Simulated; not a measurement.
# LiCl: stress in a strained cell

Aim: deform LiCl (equal xy, yz and zx engineering shear strains of -1.5 %) and compute stress, forces and field gradients with LAPW, PAW and all-electron datasets made for the crystal.

Method: DFT PBE, scalar-relativistic.

1 further run of the same task is left out (set aside as unsound or not needed).

## (1) Starting point

The structure is cubic, space group F-43m (No. 216). Conventional cell: a = 5.516 Å, b = 5.516 Å, c = 5.516 Å, α = 90.00°, β = 90.00°, γ = 90.00°. Li (site symmetry -43m) has 4 Cl at 2.39 Å as nearest neighbours. Cl (site symmetry -43m) has 4 Li at 2.39 Å as nearest neighbours.

Structure file:

```
CELL_PARAMETERS angstrom
0.00000 2.75783 2.75783
2.75783 0.00000 2.75783
2.75783 2.75783 0.00000
ATOMIC_POSITIONS crystal
Li 0.00000 0.00000 0.00000
Cl 0.25000 0.25000 0.25000
```

Atoms are numbered in the order of the input: Li1, Cl2.

## (2) After the deformation

Space group F-43m before, R3m after.

## (3) Full-potential LAPW

Contents of input.yaml:

```yaml
crystal:
  lattice:
    - [-0.0413674848, 2.7371485775, 2.7371485775]
    - [2.7371485775, -0.0413674848, 2.7371485775]
    - [2.7371485775, 2.7371485775, -0.0413674848]
  atoms:
    - { symbol: Li, position: [0.0, 0.0, 0.0] }
    - { symbol: Cl, position: [0.25, 0.25, 0.25] }
kpoints:
  mp_grid: { grid: [11, 11, 11] }
scf:
  occupations: { method: fermi_dirac, width: 0.05 }
hamiltonian:
  xc: pbe
  pseudopotentials: { kind: all_electron, lapw: { basis_error: 0.0005 } }
output:
  forces: true
  stress: true
  eigenvalues: true
```

Log (excerpt; [...] marks lines left out):

```text
LAPW: plane waves up to 7.429 Å⁻¹, error target 5.0e-4 eV per atom; small_component_spin mean_spin; Li in spheres of 1.051 Å, 3 of its electrons in bands, Dirac shells []; Cl in spheres of 1.302 Å, 15 of its electrons in bands, Dirac shells []
[...]
Pseudopotentials: kind: all_electron
Pseudopotential: Li, LAPW, valence charge 3, Koelling and Harmon's equation, gaussian nucleus
Pseudopotential: Cl, LAPW, valence charge 15, Koelling and Harmon's equation, gaussian nucleus
Functional definition: PBE
[...]
Crystal: 2 atoms, lattice volume = 41.943 Å³
Basis set: ecut = 210.26204369091616 eV, 289 PW (Γ), exchange–correlation at level 2
Bands: 13, of which v1, the nominal top of the filled ones, is band 9 counted from 1 (8 counted from 0)
Symmetry: 6 space group operations
Space group: R3m (ITA 160), of the structure as read, at distance tolerance 3.5e-5 Å
k-points: 146 of 1331 (time reversal used)
[...]
SCF iter   1: F=—  HF=-12766.516901 eV  |F-HF|=—  |Δ(HF+E_count)|=         —  Δρ=2.26e-2  dr2=3.98e-1  ethr=2.21e-3  ⟨swp⟩=2.0  Hψ=13034  notcnv=0
[...]
the basis was enlarged: its passes take 235.6 KiB over the memory plan, 1 of 1 planned eigensolver slots
[...]
SCF iter   6: F=-12766.408672 eV  HF=-12766.408672 eV  |F-HF|=5.59e-8  |Δ(HF+E_count)|=   1.20e-6  Δρ=1.16e-5  dr2=7.84e-8  ethr=3.46e-9  ⟨swp⟩=3.0  Hψ=5559  notcnv=0
[...]
SCF converged after 6 iterations
Free energy (F): -12766.408672 eV
[...]
E sigma→0 (E₀):  -12766.408672 eV
Fermi energy:    2.962989 eV
[...]
--- Forces (eV/Å), atoms counted from 1 ---
  atom   1  Li    -0.03208883    -0.03208883    -0.03208883
  atom   2  Cl     0.03203097     0.03203097     0.03203097
[...]
--- Stress (GPa, compression-positive) ---
        0.030058       0.325772       0.325772
        0.325772       0.030058       0.325772
        0.325772       0.325772       0.030058
  P = ⅓ Tr σ = 0.0301 GPa (0.301 kbar)
--- Band table (eV; the first three rows and the last of 146) ---
  k-point 0: bands = ["-243.4476", "-182.3561", "-182.3561", "-182.3544", "-42.9820", "-12.7815", "-0.1191", "-0.1191", "-0.0749", "5.8460", "9.8872", "9.8872", "10.1447"]
[...]
```

It took 22 s on 1 thread, shared host.

Read from it: pressure 0.03 GPa; gap on the k mesh 5.92 eV (an odd mesh misses the zone boundary); largest force 0.056 eV/Å.

## (4) Frozen-core PAW

input.yaml, as its differences from that of step 3:

```diff
@@ -14,3 +14,3 @@
   xc: pbe
-  pseudopotentials: { kind: all_electron, lapw: { basis_error: 0.0005 } }
+  pseudopotentials: { kind: paw }
 output:
@@ -19 +19,2 @@
   eigenvalues: true
+  efg: { contact_densities: true }
```

Log (excerpt; [...] marks lines left out):

```text
[...]
Pseudopotentials: kind: paw
Pseudopotential: Li, paw, valence charge 3, recommended cutoff 420 eV (normal)
Pseudopotential: Cl, paw, valence charge 7, recommended cutoff 420 eV (normal)
[... 1 set-up line as earlier in the session ...]
[...]
Crystal: 2 atoms, lattice volume = 41.943 Å³
Basis set: ecut = 420 eV, 845 PW (Γ), exchange–correlation on 54×54×54 points (8 copies of the dense FFT grid, shifted against one another)
Bands: 9, of which v1, the nominal top of the filled ones, is band 5 counted from 1 (4 counted from 0)
[... 2 set-up lines as earlier in the session ...]
k-points: 146 of 1331 (time reversal used)
[...]
SCF iter   1: F=—  HF=-1287.875027 eV  |F-HF|=—  |Δ(HF+E_count)|=         —  Δρ=2.80e-4  dr2=1.67e-5  ethr=1.77e-3  ⟨swp⟩=6.3  Hψ=9654  notcnv=0
[...]
E sigma→0 (E₀):  -1287.875090 eV
Fermi energy:    2.681352 eV
[...]
--- Forces (eV/Å), atoms counted from 1 ---
  atom   1  Li    -0.03212997    -0.03212997    -0.03212997
  atom   2  Cl     0.03212932     0.03212932     0.03212932
[...]
--- Stress (GPa, compression-positive) ---
        0.026338       0.326734       0.326734
        0.326734       0.026338       0.326734
        0.326734       0.326734       0.026338
  P = ⅓ Tr σ = 0.0263 GPa (0.263 kbar)
--- PAW observables at the nuclei: V_zz in 10²¹ V/m², potentials from the cell's mean, atoms counted from 1 ---
  atom   1  Li V_zz =    -0.009289   η = 0.0000   by run symmetry: allowed
            electrostatic potential = -163.808073 V   contact ρ = 94.408667 e/Å³
  atom   2  Cl V_zz =    -0.271912   η = 0.0000   by run symmetry: allowed
            electrostatic potential = -1771.263686 V   contact ρ = 24092.465422 e/Å³
--- Band table (eV; the first three rows and the last of 146) ---
  k-point 0: bands = ["-43.2706", "-13.0645", "-0.4020", "-0.4020", "-0.3577", "5.5656", "9.6061", "9.6061", "9.8636"]
[...]
```

Wall time 6.4 s (1 thread, shared host).

In short: pressure 0.03 GPa; gap on the k mesh 5.92 eV (an odd mesh misses the zone boundary); largest force 0.056 eV/Å; Vzz Li1 -0.01 (η = 0.00), Cl2 -0.27 (η = 0.00) (10²¹ V/m²).

## (5) Datasets made for this crystal

input.yaml, as its differences from that of step 4:

```diff
@@ -14,3 +14,3 @@
   xc: pbe
-  pseudopotentials: { kind: paw }
+  pseudopotentials: { kind: all_electron, datasets: crystal }
 output:
```

Log (excerpt; [...] marks lines left out):

```text
[...]
[... 1 set-up line as earlier in the session ...]
Pseudopotential: Li, paw, valence charge 3, recommended cutoff 200 eV (normal), Koelling and Harmon's equation, gaussian nucleus
Pseudopotential: Cl, paw, valence charge 7, recommended cutoff 200 eV (normal), Koelling and Harmon's equation, gaussian nucleus
[... 1 set-up line as earlier in the session ...]
[...]
Crystal: 2 atoms, lattice volume = 41.943 Å³
Basis set: ecut = 200 eV, 283 PW (Γ), exchange–correlation on 48×48×48 points (8 copies of the dense FFT grid, shifted against one another)
Bands: 8, of which v1, the nominal top of the filled ones, is band 4 counted from 1 (3 counted from 0)
[... 2 set-up lines as earlier in the session ...]
k-points: 146 of 1331 (time reversal used)
[...]
--- Forces (eV/Å), atoms counted from 1 ---
  atom   1  Li    -0.03218243    -0.03218243    -0.03218243
  atom   2  Cl     0.03218106     0.03218106     0.03218106
[...]
--- Stress (GPa, compression-positive) ---
        0.029144       0.326544       0.326544
        0.326544       0.029144       0.326544
        0.326544       0.326544       0.029144
  P = ⅓ Tr σ = 0.0291 GPa (0.291 kbar)
  It holds what live shells' own plane waves past their cutoff add
--- PAW observables at the nuclei: V_zz in 10²¹ V/m², potentials from the cell's mean, atoms counted from 1 ---
  atom   1  Li V_zz =    -0.009364   η = 0.0000   by run symmetry: allowed
            electrostatic potential = -163.818549 V   contact ρ = 94.415329 e/Å³
  atom   2  Cl V_zz =    -0.268850   η = 0.0000   by run symmetry: allowed
            electrostatic potential = -1771.162038 V   contact ρ = 24117.304557 e/Å³
--- Band table (eV; the first three rows and the last of 146) ---
  k-point 0: bands = ["-12.7817", "-0.1192", "-0.1192", "-0.0750", "5.8461", "9.8871"]
[...]
```

Run time: 13 s. Hardware: 1 thread, shared host.

Result: pressure 0.03 GPa; gap on the k mesh 5.92 eV (an odd mesh misses the zone boundary); largest force 0.056 eV/Å; Vzz Li1 -0.01 (η = 0.00), Cl2 -0.27 (η = 0.00) (10²¹ V/m²).

## (6) Stress and forces compared

Stress (GPa, compression positive):

| method | xx | yy | zz | yz | xz | xy |
| --- | --- | --- | --- | --- | --- | --- |
| LAPW | 0.03 | 0.03 | 0.03 | 0.33 | 0.33 | 0.33 |
| PAW | 0.03 | 0.03 | 0.03 | 0.33 | 0.33 | 0.33 |
| crystal datasets | 0.03 | 0.03 | 0.03 | 0.33 | 0.33 | 0.33 |

Forces (eV/Å):

| atom | LAPW x | LAPW y | LAPW z | PAW x | PAW y | PAW z | crystal datasets x | crystal datasets y | crystal datasets z |
| --- | --- | --- | --- | --- | --- | --- | --- | --- | --- |
| Li1 | -0.032 | -0.032 | -0.032 | -0.032 | -0.032 | -0.032 | -0.032 | -0.032 | -0.032 |
| Cl2 | 0.032 | 0.032 | 0.032 | 0.032 | 0.032 | 0.032 | 0.032 | 0.032 | 0.032 |

| method | pressure (GPa) | gap on the k mesh (eV) | largest force (eV/Å) | Vzz Li1 (10²¹ V/m²) | Vzz Cl2 (10²¹ V/m²) | SCF cycles, all passes | time |
| --- | --- | --- | --- | --- | --- | --- | --- |
| LAPW | 0.03 | 5.92 | 0.056 | – | – | 6 | 22 s |
| PAW | 0.03 | 5.92 | 0.056 | -0.01 | -0.27 | 6 | 6.4 s |
| crystal datasets | 0.03 | 5.92 | 0.056 | -0.01 | -0.27 | 8 | 13 s |

## (7) Summary of results

| quantity | value |
| --- | --- |
| pressure | LAPW 0.03, PAW 0.03, crystal datasets 0.03 GPa |
| largest shear or deviatoric stress (LAPW) | 0.33 GPa |

In words: The largest part of the stress beyond the pressure is 0.33 GPa in size; the atoms are carried along and not relaxed. No run of the undeformed cell stands beside it, so the pressure holds what the given cell had before the change. PAW: stress within 0.01 GPa of LAPW, forces within 1 meV/Å. Crystal datasets: stress within 0.01 GPa of LAPW, forces within 1 meV/Å.
